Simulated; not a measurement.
# AlCNClOF (SMILES O=C=[N][Al]([F])[Cl]): r2SCAN0/cc-pVDZ

What is the vertical singlet–triplet gap of AlCNClOF at r2SCAN0/cc-pVDZ? 

The calculation is run with an electronic-structure code.

140 further runs of the same task are left out: 2 that didn't finish, 138 set aside as unsound or not needed. Runs told in other sessions of the task aren't counted.

**1. The structure to begin with**

AlCNClOF: 6 atoms, total charge 0, spin state singlet. As SMILES, `O=C=[N][Al]([F])[Cl]`. The coordinates come from a PBE0-D4/def2-TZVP relaxation. This is one conformer, not always the lowest.

Bond lengths: O1–C2 1.162 Å, C2–N3 1.197 Å, N3–Al4 1.741 Å, Al4–F5 1.632 Å, Al4–Cl6 2.064 Å. Angles: O1–C2–N3 179.5°, C2–N3–Al4 174.7°, N3–Al4–F5 119.2°, N3–Al4–Cl6 121.4°, F5–Al4–Cl6 119.4°.

**2. The energy at r2SCAN0/cc-pVDZ**

input.yaml reads:

```yaml
crystal:
  periodic: [false, false, false]
  atoms:
    - {symbol: O, position_ang: [-1.726000, -0.301300, 2.353900]}
    - {symbol: C, position_ang: [-1.034500, -0.244700, 1.421600]}
    - {symbol: N, position_ang: [-0.321400, -0.196300, 0.461800]}
    - {symbol: Al, position_ang: [0.694800, 0.033100, -0.933400]}
    - {symbol: F, position_ang: [1.379200, -1.268200, -1.642400]}
    - {symbol: Cl, position_ang: [1.050000, 1.913400, -1.707800]}
basis:
  gaussian:
    orbitals: cc-pVDZ
hamiltonian:
  xc: {name: r2SCAN0}
accuracy: high
output:
  orbitals: {seedname: orbitals}
```

Command:

```bash
$ dft run input.yaml --threads 1 --pin off --max-ram 3480MiB --events-out events.jsonl --progress --plain --runs-dir runs
```

Output:

```text
Warning: RAYON_NUM_THREADS=1 ignored (pool sized by the plan → 1); use --threads N
Functional definition: r2SCAN0
  name "r2SCAN0"
  parameter a = 0.25
  parameter k0 = 0.174
  parameter k1 = 0.065
  parameter a1 = 4.9479
  exchange = (1 - a)*r2scan_x(k0 = k0, k1 = k1, a1 = a1) + a*exact_x
  correlation = r2scan_c
1929 factors; integrals over basis functions are off by at most 3.1e-9 eV
mean field evaluation 1: about -26403.9708 eV, gradient 5.7e1 eV
mean field evaluation 2: about -26400.4615 eV, gradient 7.3e1 eV
mean field evaluation 4: about -26409.6303 eV, gradient 1.4e0 eV
mean field evaluation 8: about -26409.8323 eV, gradient 2.3e-1 eV
mean field evaluation 16: about -26409.8324 eV, gradient 1.1e-5 eV
mean field -26409.83242990 eV, -970.5434405715 hartree, gradient 2.9e-8 eV, S^2 0.000000; 0 other end points of the search recorded, 0 dependent functions left out
reference -26409.83243061 eV, -970.5434405974 hartree; 30, 30 occupied and 62, 62 virtual orbitals, 1929 factors
Total energy: -26409.83243061 eV, -970.5434405974 hartree
```

It took 17 s on 1 thread of Arm Neoverse V2, shared host; peak memory 0.39 GiB.

**3. The triplet, same level**

molecule.yaml reads:

```yaml
crystal:
  periodic: [false, false, false]
  atoms:
    - {symbol: O, position_ang: [-1.726000, -0.301300, 2.353900]}
    - {symbol: C, position_ang: [-1.034500, -0.244700, 1.421600]}
    - {symbol: N, position_ang: [-0.321400, -0.196300, 0.461800]}
    - {symbol: Al, position_ang: [0.694800, 0.033100, -0.933400]}
    - {symbol: F, position_ang: [1.379200, -1.268200, -1.642400]}
    - {symbol: Cl, position_ang: [1.050000, 1.913400, -1.707800]}
basis:
  gaussian: {orbitals: cc-pVDZ}
magnetization: {spin_polarized: true, initial_magnetization: 2}
hamiltonian: {xc: {name: r2SCAN0}}
accuracy: high
output: {orbitals: {seedname: orbitals}}
```

Command:

```bash
$ dft run molecule.yaml --threads 1 --pin off --max-ram 3480MiB --events-out events.jsonl --progress --plain --runs-dir runs
```

Output, cut to the lines that bear on the results:

```text
Warning: RAYON_NUM_THREADS=1 ignored (pool sized by the plan → 1); use --threads N
[... 8 set-up lines as earlier in the session ...]
1929 factors; integrals over basis functions are off by at most 3.1e-9 eV
mean field evaluation 1: about -26394.5443 eV, gradient 4.4e1 eV
mean field evaluation 2: about -26378.8425 eV, gradient 7.3e1 eV
mean field evaluation 4: about -26401.2090 eV, gradient 1.5e1 eV
mean field evaluation 8: about -26402.7440 eV, gradient 2.3e0 eV
mean field evaluation 16: about -26403.0016 eV, gradient 2.7e-2 eV
mean field evaluation 32: about -26403.5020 eV, gradient 5.0e-1 eV
mean field evaluation 64: about -26403.4650 eV, gradient 3.2e0 eV
mean field -26403.57735138 eV, -970.3135706759 hartree, gradient 2.1e-8 eV, S^2 2.010953; 6 other end points of the search recorded, 0 dependent functions left out
reference -26403.57735424 eV, -970.3135707808 hartree; 31, 29 occupied and 61, 63 virtual orbitals, 1929 factors
Total energy: -26403.57735424 eV, -970.3135707808 hartree
```

Wall time 3.5 min (1 thread of Arm Neoverse V2, shared host); peak memory 0.79 GiB.

**4. What came out**

Level: r2SCAN0/cc-pVDZ.

```
                                        quantity          value
                           singlet: total energy  -970.54344 Eh
                            singlet: HOMO energy       -9.28 eV
                            singlet: LUMO energy       -0.82 eV
                          singlet: HOMO–LUMO gap        8.46 eV
                           triplet: total energy  -970.31357 Eh
     triplet: HOMO energy (highest over α and β)       -3.55 eV
                                   triplet: ⟨S²⟩          2.011
vertical energy of the triplet above the singlet       6.255 eV
```

At this shape the triplet lies 6.26 eV (604 kJ/mol) above the singlet.
